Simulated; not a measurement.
**CH4FNSi: molecular dynamics**

Aim: follow the molecule's vibrations and see whether its bonds hold. The start is relaxed first. Runs: 40 steps of 4 fs at constant energy, with velocities drawn for 500 K; 150 steps of 0.25 fs under a Langevin thermostat at 1000 K. SMILES of the start: N=C[SiH2]F.

Method: RKS B3LYP/def2-SVP.

1 further run of the same task is left out (it didn't finish).

## (1) The system as given

Bond lengths: N1–C2 1.257 Å, C2–Si3 1.895 Å, Si3–F4 1.615 Å, N1–H5 1.021 Å, C2–H6 1.103 Å, Si3–H7 1.453 Å, Si3–H8 1.452 Å. Angles: N1–C2–Si3 120.6°, N1–C2–H6 122.7°, Si3–C2–H6 116.7°, C2–N1–H5 116.1°, C2–Si3–F4 103.5°, C2–Si3–H7 112.7°, C2–Si3–H8 112.7°, F4–Si3–H7 105.4°, F4–Si3–H8 105.4°, H7–Si3–H8 115.8°.

Structure file:

```xyz
8

N     0.2603    1.4091   -0.9979
C     0.0497    0.7842    0.0725
Si   -0.0968   -1.1054    0.0733
F    -0.3557   -1.4615    1.6275
H     0.3262    2.4249   -0.9188
H    -0.0592    1.2898    1.0470
H     1.1511   -1.7644   -0.2714
H    -1.2756   -1.5768   -0.6321
```

## (2) Preparing the start

The input, input.yaml:

```yaml
crystal:
  periodic: [false, false, false]
  atoms:
    - { symbol: "N", position_ang: [0.26032, 1.40908, -0.99791] }
    - { symbol: C, position_ang: [0.04969, 0.78423, 0.07246] }
    - { symbol: Si, position_ang: [-0.09678, -1.10535, 0.07333] }
    - { symbol: F, position_ang: [-0.3557, -1.46147, 1.62749] }
    - { symbol: H, position_ang: [0.32622, 2.42491, -0.9188] }
    - { symbol: H, position_ang: [-0.0592, 1.28978, 1.04702] }
    - { symbol: H, position_ang: [1.15109, -1.76436, -0.27143] }
    - { symbol: H, position_ang: [-1.27564, -1.57681, -0.63215] }
basis:
  gaussian: { orbitals: def2-SVP }
hamiltonian:
  xc: b3lyp
relax:
  f_tol: 0.02
  max_steps: 40
scf:
  lower_state_search: "off"
output:
  orbitals: {}
```

Launch:

```bash
$ dft run input.yaml --threads 1 --pin off --max-ram 2048MiB --backend cpu --events-out ev --progress --plain --runs-dir out
```

What it wrote:

```text
Warning: RAYON_NUM_THREADS=1 ignored (pool sized by the plan → 1); use --threads N
The last accepted step is kept in <dir> (removed where the run ends without a failure and the disk answers)
Engine: dft, aarch64-unknown-linux-gnu
Functional definition: B3LYP
  parameter a0 = 0.2
  parameter ax = 0.72
  parameter ac = 0.81
  exchange = (1 - a0 - ax)*slater_x + ax*b88_x + a0*exact_x
  correlation = (1 - ac)*vwn_rpa_c + ac*lyp_c
these checks for a lower state are left out or cut short: stability, starts, cluster_reference, orbital_swaps, neighbouring_geometries, increment
852 factors; integrals over basis functions are off by at most 5.4e-4 eV
mean field evaluation 1: about -13175.9120 eV, gradient 5.0e1 eV
mean field evaluation 2: about -13169.7818 eV, gradient 7.4e1 eV
mean field evaluation 4: about -13181.0470 eV, gradient 3.9e0 eV
mean field evaluation 8: about -13181.0969 eV, gradient 5.0e-2 eV
mean field evaluation 16: about -13181.0969 eV, gradient 7.7e-6 eV
mean field -13181.09686238 eV, -484.3963752240 hartree, gradient 7.7e-6 eV, S^2 0.000000; 0 other end points of the search recorded, 0 dependent functions left out
the calculation of the forces begins
reference -13181.09708858 eV, -484.3963835368 hartree; 20, 20 occupied and 60, 60 virtual orbitals, 852 factors
relax step   1: F+E_penalty+E_count = -13181.09686238 eV  Δ(F+E_penalty+E_count) = +0.000e0 eV  max|allowed force component| = 1.523e0 eV/Å  Δτ_max = 0.0000 Å  (13 SCF iters, accepted)
these checks for a lower state are left out or cut short: stability, starts, cluster_reference, orbital_swaps, neighbouring_geometries, increment
852 factors; integrals over basis functions are off by at most 5.6e-4 eV
mean field -13181.18093445 eV, -484.3994648158 hartree, gradient 1.4e-6 eV, S^2 0.000000; 0 other end points of the search recorded, 0 dependent functions left out
the calculation of the forces begins
reference -13181.18116098 eV, -484.3994731405 hartree; 20, 20 occupied and 60, 60 virtual orbitals, 852 factors
relax step   2: F+E_penalty+E_count = -13181.18093445 eV  Δ(F+E_penalty+E_count) = -8.407e-2 eV  max|allowed force component| = 5.062e-1 eV/Å  Δτ_max = 0.0642 Å  (20 SCF iters, accepted)
these checks for a lower state are left out or cut short: stability, starts, cluster_reference, orbital_swaps, neighbouring_geometries, increment
852 factors; integrals over basis functions are off by at most 5.7e-4 eV
mean field -13181.19384357 eV, -484.3999392173 hartree, gradient 1.9e-6 eV, S^2 0.000000; 0 other end points of the search recorded, 0 dependent functions left out
the calculation of the forces begins
reference -13181.19406982 eV, -484.3999475316 hartree; 20, 20 occupied and 60, 60 virtual orbitals, 852 factors
relax step   3: F+E_penalty+E_count = -13181.19384357 eV  Δ(F+E_penalty+E_count) = -1.291e-2 eV  max|allowed force component| = 1.640e-1 eV/Å  Δτ_max = 0.0313 Å  (21 SCF iters, accepted)
these checks for a lower state are left out or cut short: stability, starts, cluster_reference, orbital_swaps, neighbouring_geometries, increment
852 factors; integrals over basis functions are off by at most 5.7e-4 eV
mean field evaluation 32: about -13181.1802 eV, gradient 7.8e-3 eV
mean field -13181.19635674 eV, -484.4000315746 hartree, gradient 1.9e-6 eV, S^2 0.000000; 0 other end points of the search recorded, 0 dependent functions left out
the calculation of the forces begins
reference -13181.19658265 eV, -484.4000398766 hartree; 20, 20 occupied and 60, 60 virtual orbitals, 852 factors
relax step   4: F+E_penalty+E_count = -13181.19635674 eV  Δ(F+E_penalty+E_count) = -2.513e-3 eV  max|allowed force component| = 5.798e-2 eV/Å  Δτ_max = 0.0224 Å  (21 SCF iters, accepted)
these checks for a lower state are left out or cut short: stability, starts, cluster_reference, orbital_swaps, neighbouring_geometries, increment
852 factors; integrals over basis functions are off by at most 5.7e-4 eV
mean field -13181.19635743 eV, -484.4000315998 hartree, gradient 3.3e-6 eV, S^2 0.000000; 0 other end points of the search recorded, 0 dependent functions left out
the calculation of the forces begins
reference -13181.19658334 eV, -484.4000399018 hartree; 20, 20 occupied and 60, 60 virtual orbitals, 852 factors
relax step   5: F+E_penalty+E_count = -13181.19635743 eV  Δ(F+E_penalty+E_count) = -6.858e-7 eV  max|allowed force component| = 5.870e-2 eV/Å  Δτ_max = 0.0001 Å  (8 SCF iters, accepted)
these checks for a lower state are left out or cut short: stability, starts, cluster_reference, orbital_swaps, neighbouring_geometries, increment
852 factors; integrals over basis functions are off by at most 5.7e-4 eV
mean field -13181.19617404 eV, -484.4000248604 hartree, gradient 1.9e-6 eV, S^2 0.000000; 0 other end points of the search recorded, 0 dependent functions left out
the calculation of the forces begins
reference -13181.19639965 eV, -484.4000331512 hartree; 20, 20 occupied and 60, 60 virtual orbitals, 852 factors
relax step   6: F+E_penalty+E_count = -13181.19617404 eV  Δ(F+E_penalty+E_count) = +1.834e-4 eV  max|allowed force component| = 1.121e-1 eV/Å  Δτ_max = 0.0210 Å  (21 SCF iters, rejected (line search))
these checks for a lower state are left out or cut short: stability, starts, cluster_reference, orbital_swaps, neighbouring_geometries, increment
852 factors; integrals over basis functions are off by at most 5.7e-4 eV
mean field -13181.19728889 eV, -484.4000658302 hartree, gradient 1.9e-6 eV, S^2 0.000000; 0 other end points of the search recorded, 0 dependent functions left out
the calculation of the forces begins
reference -13181.19751465 eV, -484.4000741270 hartree; 20, 20 occupied and 60, 60 virtual orbitals, 852 factors
relax step   7: F+E_penalty+E_count = -13181.19728889 eV  Δ(F+E_penalty+E_count) = -9.315e-4 eV  max|allowed force component| = 2.344e-2 eV/Å  Δτ_max = 0.0101 Å  (20 SCF iters, accepted)
these checks for a lower state are left out or cut short: stability, starts, cluster_reference, orbital_swaps, neighbouring_geometries, increment
852 factors; integrals over basis functions are off by at most 5.7e-4 eV
mean field -13181.19745395 eV, -484.4000718960 hartree, gradient 1.9e-6 eV, S^2 0.000000; 0 other end points of the search recorded, 0 dependent functions left out
the calculation of the forces begins
reference -13181.19767959 eV, -484.4000801884 hartree; 20, 20 occupied and 60, 60 virtual orbitals, 852 factors
relax step   8: F+E_penalty+E_count = -13181.19745395 eV  Δ(F+E_penalty+E_count) = -1.651e-4 eV  max|allowed force component| = 2.098e-2 eV/Å  Δτ_max = 0.0127 Å  (20 SCF iters, accepted)
these checks for a lower state are left out or cut short: stability, starts, cluster_reference, orbital_swaps, neighbouring_geometries, increment
852 factors; integrals over basis functions are off by at most 5.7e-4 eV
mean field evaluation 64: about -13181.1974 eV, gradient 8.3e-2 eV
mean field -13181.19745270 eV, -484.4000718502 hartree, gradient 2.2e-6 eV, S^2 0.000000; 0 other end points of the search recorded, 0 dependent functions left out
the calculation of the forces begins
reference -13181.19767834 eV, -484.4000801422 hartree; 20, 20 occupied and 60, 60 virtual orbitals, 852 factors
relax step   9: F+E_penalty+E_count = -13181.19745270 eV  Δ(F+E_penalty+E_count) = +1.248e-6 eV  max|allowed force component| = 2.763e-2 eV/Å  Δτ_max = 0.0011 Å  (13 SCF iters, rejected (line search))
these checks for a lower state are left out or cut short: stability, starts, cluster_reference, orbital_swaps, neighbouring_geometries, increment
852 factors; integrals over basis functions are off by at most 5.7e-4 eV
mean field -13181.19747044 eV, -484.4000725022 hartree, gradient 2.5e-6 eV, S^2 0.000000; 0 other end points of the search recorded, 0 dependent functions left out
the calculation of the forces begins
reference -13181.19769608 eV, -484.4000807943 hartree; 20, 20 occupied and 60, 60 virtual orbitals, 852 factors
relax step  10: F+E_penalty+E_count = -13181.19747044 eV  Δ(F+E_penalty+E_count) = -1.649e-5 eV  max|allowed force component| = 5.674e-3 eV/Å  Δτ_max = 0.0005 Å  (13 SCF iters, accepted)
Total energy: -13181.19769608 eV, -484.4000807943 hartree
Atom 0 at     0.257264     1.335558    -1.017131 Å, force    -0.000314    -0.005674     0.000294 eV/Å
Atom 1 at     0.043510     0.801598     0.121544 Å, force    -0.000315     0.002876     0.003083 eV/Å
Atom 2 at    -0.104663    -1.086859     0.136727 Å, force     0.000832     0.001562    -0.005014 eV/Å
Atom 3 at    -0.370715    -1.565943     1.675187 Å, force     0.000429     0.003856    -0.001603 eV/Å
Atom 4 at     0.326739     2.360960    -0.954358 Å, force    -0.000384    -0.000840     0.000777 eV/Å
Atom 5 at    -0.054251     1.385018     1.062675 Å, force    -0.000163     0.000701     0.002301 eV/Å
Atom 6 at     1.160501    -1.708605    -0.332374 Å, force     0.000018    -0.001296     0.000048 eV/Å
Atom 7 at    -1.258385    -1.521718    -0.692261 Å, force    -0.000103    -0.001184     0.000113 eV/Å
Dipole moment:     0.017980     0.312718     0.035889 e Å
Checks for a lower state left out: stability, starts, cluster_reference, orbital_swaps, neighbouring_geometries, increment
```

Run time: 40 s. Hardware: 1 thread of Arm Neoverse N1, shared host; peak memory 0.15 GiB.

The steps of the relaxation:

```csv
step,energy from step 1 (eV),largest force component (eV/Å)
1,0.0000,1.5235
2,-0.0841,0.5062
3,-0.0970,0.1640
4,-0.0995,0.0580
5,-0.0995,0.0587
6x,-0.0993,0.1121
7,-0.1004,0.0234
8,-0.1006,0.0210
9x,-0.1006,0.0276
10,-0.1006,0.0057
```

Step 1 is the start. 2 steps were tried and not accepted (marked x).

After: Bond lengths: N1–C2 1.276 Å, C2–Si3 1.894 Å, Si3–F4 1.633 Å, N1–H5 1.030 Å, C2–H6 1.112 Å, Si3–H7 1.486 Å, Si3–H8 1.486 Å. Angles: N1–C2–Si3 115.9°, N1–C2–H6 123.4°, Si3–C2–H6 120.6°, C2–N1–H5 111.9°, C2–Si3–F4 108.2°, C2–Si3–H7 110.4°, C2–Si3–H8 110.4°, F4–Si3–H7 108.3°, F4–Si3–H8 108.3°, H7–Si3–H8 111.3°.

## (3) Run 1

40 steps of 4 fs at constant energy, with velocities drawn for 500 K, from the relaxed start.

The input, input.yaml:

```yaml
crystal:
  periodic: [false, false, false]
  atoms:
    - { symbol: "N", position_ang: [0.257264, 1.335558, -1.017131] }
    - { symbol: C, position_ang: [0.04351, 0.801598, 0.121544] }
    - { symbol: Si, position_ang: [-0.104663, -1.086859, 0.136727] }
    - { symbol: F, position_ang: [-0.370715, -1.565943, 1.675187] }
    - { symbol: H, position_ang: [0.326739, 2.36096, -0.954358] }
    - { symbol: H, position_ang: [-0.054251, 1.385018, 1.062675] }
    - { symbol: H, position_ang: [1.160501, -1.708605, -0.332374] }
    - { symbol: H, position_ang: [-1.258385, -1.521718, -0.692261] }
basis:
  gaussian: { orbitals: def2-SVP }
hamiltonian:
  xc: b3lyp
md:
  timestep: 4.0
  n_steps: 40
  ensemble: nve
  temperature: 500.0
  initial_velocities: maxwell_boltzmann
  seed: 965536
scf:
  lower_state_search: "off"
```

Launch:

```bash
$ dft run input.yaml --threads 1 --pin off --max-ram 2048MiB --backend cpu --events-out ev --progress --plain --runs-dir out
```

What it wrote (excerpt; [...] marks lines left out):

```text
Warning: RAYON_NUM_THREADS=1 ignored (pool sized by the plan → 1); use --threads N
[...]
Functional definition: B3LYP
[...]
855 factors; integrals over basis functions are off by at most 3.6e-4 eV
[...]
mean field -13181.19747085 eV, -484.4000725172 hartree, gradient 1.5e-6 eV, S^2 0.000000; 0 other end points of the search recorded, 0 dependent functions left out
[...]
reference -13181.19769593 eV, -484.4000807888 hartree; 20, 20 occupied and 60, 60 virtual orbitals, 855 factors
md step     0: t =     0.00 fs  T =   500.0 K  F+E_penalty+E_count = -13181.19747085 eV  E_kin = 0.387780 eV  conserved = -13180.80969085 eV  (14 SCF iters)
[...]
md step    10: t =    40.00 fs  T = 184480.2 K  F+E_penalty+E_count = -13165.08908616 eV  E_kin = 143.075495 eV  conserved = -13022.01359122 eV  (44 SCF iters)
[...]
Total energy: -13154.78775951 eV, -483.4295335267 hartree
Atom 0 at    -0.176112     0.655609     1.162215 Å, force     3.223938    -4.006883     0.138724 eV/Å
Atom 1 at    -0.799630     1.377236     1.818208 Å, force    -3.311645     4.467478    -3.495299 eV/Å
Atom 2 at     4.819393     2.063333    -0.599084 Å, force    -0.023260    -0.008330     0.006205 eV/Å
Atom 3 at    -1.480678     2.320248     0.901042 Å, force     0.110950    -0.452147     3.350372 eV/Å
Atom 4 at    -4.080504    63.919770     1.253621 Å, force     0.000029    -0.000134    -0.000007 eV/Å
Atom 5 at  -161.289253   -11.420384   119.740960 Å, force     0.000008    -0.000013    -0.000023 eV/Å
Atom 6 at   195.032233   -71.982158   -72.122210 Å, force    -0.000021     0.000011     0.000007 eV/Å
Atom 7 at  -129.693570  -138.428676   -65.197382 Å, force     0.000000     0.000016     0.000021 eV/Å
Dipole moment:     6.791788     9.150134     0.819714 e Å
Checks for a lower state left out: stability, starts, cluster_reference, orbital_swaps, neighbouring_geometries, increment
```

It took 2.3 min on 1 thread of Arm Neoverse N1, shared host; peak memory 0.16 GiB.

[end of part 1 of 2]
